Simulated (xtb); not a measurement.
# GFN2-xTB run of [SiPH4Br2]+ (SMILES [PH3+][SiH](Br)Br)

Wanted: a structure relaxation of [SiPH4Br2]+. 

The results are computed with xtb 6.7.1 later snapshot.

4 further runs of the same task are left out: 4 set aside as unsound or not needed.

## (1) Starting point

The species is [SiPH4Br2]+ (8 atoms), meant as a singlet with charge +1. As SMILES, `[PH3+][SiH](Br)Br`. All atoms were displaced at random from a relaxed shape. The run starts from this shape.

Bond lengths: P1–Si2 2.320 Å, Si2–Br3 2.294 Å, Si2–Br4 2.066 Å, P1–H5 1.251 Å, P1–H6 1.402 Å, P1–H7 1.307 Å, Si2–H8 1.471 Å. Some angles: P1–Si2–Br3 102.6°, P1–Si2–Br4 101.2°, Br3–Si2–Br4 114.2°, P1–Si2–H8 102.6°, Br3–Si2–H8 110.6°, Br4–Si2–H8 122.2°, Si2–P1–H5 115.9°, Si2–P1–H6 116.1°, Si2–P1–H7 117.2°, H5–P1–H6 99.5°.

## (2) A geometry optimisation at GFN2-xTB

mol.coord

```
$coord
     -0.551592158517      1.961705792713     -0.624157641703  p
      0.090026552577     -2.188038290659      0.633133840795  si
      3.879853398253     -1.968357628671      2.724701612792  br
      0.267604116508     -4.008940589826     -2.815125007855  br
     -2.613415641312      2.410837000753     -1.691304881540  h
     -0.658682938000      3.765732837587      1.314323416938  h
      1.188033020030      2.991833297769     -2.043757701044  h
     -1.994322465624     -2.609919647982      2.424632001462  h
$end
```

Run with:

```sh
$ xtb --opt tight --chrg 1 -- mol.coord | tee run.log
```

Log:

```text
* xtb version 6.7.1
[...]
          :  # basis functions                  44          :
[...]
          :  # electrons                        26          :
[...]
          :  Hamiltonian                  GFN2-xTB          :
[...]
          :  net charge                          1          :
          :  unpaired electrons                  0          :
[...]
   *** convergence criteria satisfied after 18 iterations ***
[...]
   *** GEOMETRY OPTIMIZATION CONVERGED AFTER 9 ITERATIONS ***
[...]
   *** convergence criteria satisfied after 3 iterations ***
[...]
         ::                     SUMMARY                     ::
         :::::::::::::::::::::::::::::::::::::::::::::::::::::
         :: total energy             -14.076052556824 Eh    ::
         :: gradient norm              0.000182038265 Eh/a0 ::
         :: HOMO-LUMO gap              4.746912229569 eV    ::
         ::.................................................::
         :: SCC energy               -14.140196310106 Eh    ::
         :: -> isotropic ES            0.119591261382 Eh    ::
         :: -> anisotropic ES          0.003114763977 Eh    ::
         :: -> anisotropic XC         -0.005120982080 Eh    ::
         :: -> dispersion             -0.006704943228 Eh    ::
         :: repulsion energy           0.064143753282 Eh    ::
         :: add. restraining           0.000000000000 Eh    ::
         :: total charge               1.000000000000 e     ::
         :::::::::::::::::::::::::::::::::::::::::::::::::::::
[...]
        13        2.0000           -0.6053228             -16.4717 (HOMO)
        14                         -0.4308770             -11.7248 (LUMO)
[...]
     #   Z          covCN         q      C6AA      α(0)
     1  15          3.874     0.173   152.773    22.203
     2  14          3.487     0.524   100.490    19.427
     3  35          0.861    -0.037   185.830    21.979
     4  35          0.861    -0.037   185.831    21.979
     5   1          0.978     0.110     1.689     2.031
     6   1          0.978     0.111     1.686     2.029
     7   1          0.978     0.119     1.614     1.985
     8   1          0.922     0.036     2.501     2.473
[...]
     #   Z sym  total        # sym  WBO       # sym  WBO       # sym  WBO
 ---------------------------------------------------------------------------
     1  15      3.559 --     5      0.927     6      0.926     7      0.923
                             2      0.616
     2  14      4.093 --     3      1.285     4      1.285     8      0.816
                             1      0.616
     3  35      1.471 --     2      1.285
     4  35      1.471 --     2      1.285
     5   1      0.988 --     1      0.927
     6   1      0.988 --     1      0.926
     7   1      0.986 --     1      0.923
     8   1      0.999 --     2      0.816
 ---------------------------------------------------------------------------
[...]
molecular dipole:
                 x           y           z       tot (Debye)
 q only:       -0.452       0.407       0.105
   full:       -1.028       0.632       0.383       3.219
molecular quadrupole (traceless):
[...]
          | TOTAL ENERGY              -14.076052556824 Eh   |
          | GRADIENT NORM               0.000182038265 Eh/α |
          | HOMO-LUMO GAP               4.746912229569 eV   |
           -------------------------------------------------
[...]
```

Standard error:

```text
normal termination of xtb
```

It took 0.07 s on 1 thread of Arm Neoverse V2, shared host.

The path in brief:

| step | energy from the first frame kept (eV) |
| --- | --- |
| 0 | 0.0000 |
| 1 | -0.4597 |
| 2 | -0.5133 |
| 3 | -0.5468 |
| 4 | -0.5484 |
| 5 | -0.5488 |
| 6 | -0.5491 |
| 7 | -0.5491 |
| 8 | -0.5492 |

After the run. Bond lengths: P1–Si2 2.365 Å, Si2–Br3 2.189 Å, Si2–Br4 2.189 Å, P1–H5 1.376 Å, P1–H6 1.376 Å, P1–H7 1.377 Å, Si2–H8 1.446 Å. Some angles: P1–Si2–Br3 102.9°, P1–Si2–Br4 102.9°, Br3–Si2–Br4 113.9°, P1–Si2–H8 103.2°, Br3–Si2–H8 115.7°, Br4–Si2–H8 115.7°, Si2–P1–H5 116.3°, Si2–P1–H6 116.5°, Si2–P1–H7 115.9°, H5–P1–H6 102.2°.

## (3) Outcome

Level: GFN2-xTB.

| quantity | value |
| --- | --- |
| total energy at the end | -14.07605 Eh |
| HOMO energy | -16.47 eV |
| LUMO energy | -11.72 eV |
| HOMO–LUMO gap | 4.75 eV |
| dispersion energy | -17.60 kJ/mol |
| mean polarisability (D4 model) | 94.1 bohr³ |

What this shows: At the final geometry: Bond lengths: P1–Si2 2.365 Å, Si2–Br3 2.189 Å, Si2–Br4 2.189 Å, P1–H5 1.376 Å, P1–H6 1.376 Å, P1–H7 1.377 Å, Si2–H8 1.446 Å. Some angles: P1–Si2–Br3 102.9°, P1–Si2–Br4 102.9°, Br3–Si2–Br4 113.9°, P1–Si2–H8 103.2°, Br3–Si2–H8 115.7°, Br4–Si2–H8 115.7°, Si2–P1–H5 116.3°, Si2–P1–H6 116.5°, Si2–P1–H7 115.9°, H5–P1–H6 102.2°. The optimisation took 9 steps and changed the energy by -0.549 eV. Mulliken charges run from -0.04 on Br4 to +0.52 on Si2.
